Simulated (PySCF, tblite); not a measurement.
# C2H11AlNO3Si2 radical, an adsorbate on a surface model (silica 2-ring): infrared bands and interaction energy, part 3 of 4

tblite 0.8.0 and PySCF 2.14.0. Atoms count from 0, parts from 1. The steps go on from the part before.

### Step 7. Counterpoise and decomposition: TPSSh-D3(BJ)/6-31G*

What the job is given:

```
{"job": {"kind": "inter", "xc": "TPSSh", "basis": "6-31G*", "disp": "d3bj"}, "charge": 0, "multiplicity": 2, "parts": [{"atoms": "0-16", "charge": 0, "multiplicity": 1}, {"atoms": "17-19", "charge": 0, "multiplicity": 2}]}
O     -2.052261    -2.266413     1.315383
Si    -1.889850    -3.374059     0.090822
O     -1.778691    -2.121015    -0.991005
Si    -1.961220    -0.995407     0.233027
O     -0.705806    -0.050238     0.431312
Al     0.847022     0.602483     0.687343
C      0.647938     2.640119     0.928651
C      1.912924     0.524296    -1.081738
H     -0.640179    -4.095348     0.193190
H     -3.136802    -4.079689    -0.101971
H     -3.216052    -0.293070     0.128510
H      0.159883     3.036553     0.043097
H      1.628880     3.080783     1.058714
H      0.035480     2.816960     1.807451
H      1.338100     1.071270    -1.823065
H      2.893962     0.963963    -0.946342
H      1.997013    -0.519636    -1.366893
N      1.794573    -0.138946     2.023818
H      2.695629     0.147572     2.378110
H      1.483304    -0.930856     2.571531
```

Method: TPSSh-D3(BJ)/6-31G* interaction energy, counterpoise and uncorrected, gas phase.

Log:

```text
part 1, own basis, geometry of the cluster
coarse grid: 67328 points
cycle   1  E = -1128.4990819420  dE =  1.059e+00  |g| = 1.434e+00  |ddm| = 3.896e+00
cycle   2  E = -1127.4073118764  dE =  1.092e+00  |g| = 2.619e+00  |ddm| = 3.302e+00
cycle   3  E = -1128.9016142138  dE = -1.494e+00  |g| = 3.210e-01  |ddm| = 2.410e+00
cycle   4  E = -1128.9201228391  dE = -1.851e-02  |g| = 1.681e-01  |ddm| = 3.805e-01
cycle   5  E = -1128.9258331651  dE = -5.710e-03  |g| = 3.943e-02  |ddm| = 1.541e-01
cycle   6  E = -1128.9261791718  dE = -3.460e-04  |g| = 9.405e-03  |ddm| = 4.461e-02
cycle   7  E = -1128.9262030415  dE = -2.387e-05  |g| = 3.140e-03  |ddm| = 1.213e-02
cycle   8  E = -1128.9262055454  dE = -2.504e-06  |g| = 5.905e-04  |ddm| = 3.386e-03
final grid: 140136 points
cycle   9  E = -1128.9263009209  dE = -1.248e-07  |g| = 6.955e-04  |ddm| = 2.422e-03
cycle  10  E = -1128.9263007726  dE =  1.483e-07  |g| = 1.106e-03  |ddm| = 1.569e-03
cycle  11  E = -1128.9263010286  dE = -2.560e-07  |g| = 1.886e-04  |ddm| = 9.529e-04
cycle  12  E = -1128.9263010362  dE = -7.604e-09  |g| = 2.494e-05  |ddm| = 1.815e-04
cycle  13  E = -1128.9263010363  dE = -1.510e-10  |g| = 6.089e-06  |ddm| = 2.672e-05
converged SCF energy = -1128.9263010363

part 2, own basis, geometry of the cluster
coarse grid: 10064 points
cycle   1  E = -55.8582605342  dE = -1.091e-01  |g| = 1.552e-01  |ddm| = 9.832e-01
cycle   2  E = -55.8612393012  dE = -2.979e-03  |g| = 1.391e-01  |ddm| = 2.710e-01
cycle   3  E = -55.8702839212  dE = -9.045e-03  |g| = 2.256e-02  |ddm| = 1.468e-01
cycle   4  E = -55.8705353944  dE = -2.515e-04  |g| = 3.498e-03  |ddm| = 1.937e-02
cycle   5  E = -55.8705458631  dE = -1.047e-05  |g| = 8.077e-04  |ddm| = 4.216e-03
cycle   6  E = -55.8705468521  dE = -9.890e-07  |g| = 9.521e-05  |ddm| = 1.997e-03
final grid: 21736 points
cycle   7  E = -55.8705563499  dE = -1.061e-08  |g| = 3.348e-05  |ddm| = 2.142e-04
cycle   8  E = -55.8705563512  dE = -1.313e-09  |g| = 1.935e-05  |ddm| = 7.159e-05
cycle   9  E = -55.8705563514  dE = -2.341e-10  |g| = 1.319e-05  |ddm| = 3.115e-05
converged SCF energy = -55.8705563514

part 1, own basis, relaxed alone
coarse grid: 67328 points
cycle   1  E = -1128.5703841567  dE =  1.016e+00  |g| = 1.416e+00  |ddm| = 3.879e+00
cycle   2  E = -1127.7042756746  dE =  8.661e-01  |g| = 2.460e+00  |ddm| = 3.101e+00
cycle   3  E = -1128.9541376613  dE = -1.250e+00  |g| = 2.625e-01  |ddm| = 2.236e+00
cycle   4  E = -1128.9675179721  dE = -1.338e-02  |g| = 1.262e-01  |ddm| = 3.066e-01
cycle   5  E = -1128.9705174256  dE = -2.999e-03  |g| = 4.243e-02  |ddm| = 1.110e-01
cycle   6  E = -1128.9708990667  dE = -3.816e-04  |g| = 5.258e-03  |ddm| = 3.717e-02
cycle   7  E = -1128.9709063943  dE = -7.328e-06  |g| = 1.128e-03  |ddm| = 7.088e-03
final grid: 140136 points
cycle   8  E = -1128.9709910723  dE = -1.685e-07  |g| = 1.299e-03  |ddm| = 3.331e-03
cycle   9  E = -1128.9709907839  dE =  2.884e-07  |g| = 1.781e-03  |ddm| = 2.500e-03
cycle  10  E = -1128.9709914434  dE = -6.595e-07  |g| = 2.898e-04  |ddm| = 1.429e-03
cycle  11  E = -1128.9709914615  dE = -1.805e-08  |g| = 4.833e-05  |ddm| = 2.775e-04
cycle  12  E = -1128.9709914619  dE = -4.811e-10  |g| = 1.011e-05  |ddm| = 4.322e-05
converged SCF energy = -1128.9709914619

part 2, own basis, relaxed alone
coarse grid: 10064 points
cycle   1  E = -55.8578968612  dE = -1.126e-01  |g| = 1.550e-01  |ddm| = 9.834e-01
cycle   2  E = -55.8609312783  dE = -3.034e-03  |g| = 1.384e-01  |ddm| = 2.679e-01
cycle   3  E = -55.8698737511  dE = -8.942e-03  |g| = 2.290e-02  |ddm| = 1.457e-01
cycle   4  E = -55.8701329380  dE = -2.592e-04  |g| = 3.504e-03  |ddm| = 1.976e-02
cycle   5  E = -55.8701435708  dE = -1.063e-05  |g| = 8.168e-04  |ddm| = 4.278e-03
cycle   6  E = -55.8701445920  dE = -1.021e-06  |g| = 9.759e-05  |ddm| = 2.047e-03
final grid: 21736 points
cycle   7  E = -55.8701609264  dE = -1.179e-08  |g| = 3.715e-05  |ddm| = 2.336e-04
cycle   8  E = -55.8701609280  dE = -1.612e-09  |g| = 2.275e-05  |ddm| = 8.020e-05
cycle   9  E = -55.8701609284  dE = -3.156e-10  |g| = 1.469e-05  |ddm| = 3.484e-05
converged SCF energy = -55.8701609284

cluster
final grid: 161872 points
cycle   1  E = -1184.8032246027  dE = -2.319e-02  |g| = 4.032e-01  |ddm| = 1.110e+00
cycle   2  E = -1184.3866908911  dE =  4.165e-01  |g| = 9.082e-01  |ddm| = 1.236e+00
cycle   3  E = -1184.8945491283  dE = -5.079e-01  |g| = 5.921e-02  |ddm| = 9.565e-01
cycle   4  E = -1184.8965435294  dE = -1.994e-03  |g| = 1.771e-02  |ddm| = 7.386e-02
cycle   5  E = -1184.8966496725  dE = -1.061e-04  |g| = 1.192e-02  |ddm| = 2.653e-02
cycle   6  E = -1184.8967076127  dE = -5.794e-05  |g| = 4.474e-03  |ddm| = 1.151e-02
cycle   7  E = -1184.8967196975  dE = -1.208e-05  |g| = 1.603e-03  |ddm| = 6.090e-03
cycle   8  E = -1184.8967210246  dE = -1.327e-06  |g| = 8.038e-04  |ddm| = 2.383e-03
cycle   9  E = -1184.8967214014  dE = -3.769e-07  |g| = 2.711e-04  |ddm| = 1.045e-03
cycle  10  E = -1184.8967214414  dE = -3.999e-08  |g| = 1.312e-04  |ddm| = 3.703e-04
cycle  11  E = -1184.8967214501  dE = -8.678e-09  |g| = 4.118e-05  |ddm| = 1.537e-04
cycle  12  E = -1184.8967214507  dE = -6.312e-10  |g| = 2.483e-05  |ddm| = 5.212e-05
converged SCF energy = -1184.8967214507

part 1 in the basis of the cluster
final grid: 161872 points
cycle   1  E = -1128.9272703182  dE = -9.752e-04  |g| = 2.129e-03  |ddm| = 1.521e-01
cycle   2  E = -1128.9272707521  dE = -4.339e-07  |g| = 1.826e-03  |ddm| = 4.701e-03
cycle   3  E = -1128.9272712768  dE = -5.247e-07  |g| = 1.022e-03  |ddm| = 2.087e-03
cycle   4  E = -1128.9272714738  dE = -1.970e-07  |g| = 2.202e-04  |ddm| = 8.004e-04
cycle   5  E = -1128.9272714853  dE = -1.150e-08  |g| = 5.663e-05  |ddm| = 2.497e-04
cycle   6  E = -1128.9272714860  dE = -7.408e-10  |g| = 1.579e-05  |ddm| = 5.897e-05
converged SCF energy = -1128.9272714860

part 2 in the basis of the cluster
final grid: 161872 points
cycle   1  E = -55.8759558337  dE = -5.402e-03  |g| = 1.715e-02  |ddm| = 2.918e-01
cycle   2  E = -55.8759422985  dE =  1.354e-05  |g| = 1.868e-02  |ddm| = 3.480e-02
cycle   3  E = -55.8761086998  dE = -1.664e-04  |g| = 1.368e-03  |ddm| = 2.036e-02
cycle   4  E = -55.8761096433  dE = -9.435e-07  |g| = 1.983e-04  |ddm| = 1.517e-03
cycle   5  E = -55.8761096626  dE = -1.926e-08  |g| = 1.395e-05  |ddm| = 1.995e-04
cycle   6  E = -55.8761096629  dE = -3.264e-10  |g| = 3.812e-06  |ddm| = 3.510e-05
converged SCF energy = -55.8761096629

Interaction energy (kcal/mol)
  counterpoise      -60.871
  uncorrected       -64.970
  dispersion part    -2.299
  deformation        27.435
  binding           -33.436

Decomposition of the uncorrected value (kcal/mol)
  electrostatic    -108.344
  Pauli             118.897
  orbital           -73.223
  dispersion         -2.299

Charge of each part in the cluster: 0.316 -0.316
```

Wall time 3.2 min (1 thread of Intel Xeon Platinum 8375C at 2.90GHz, shared host); peak memory 0.63 GiB.

Counterpoise interaction energy: -60.87 kcal/mol.


[end of part 3 of 4]
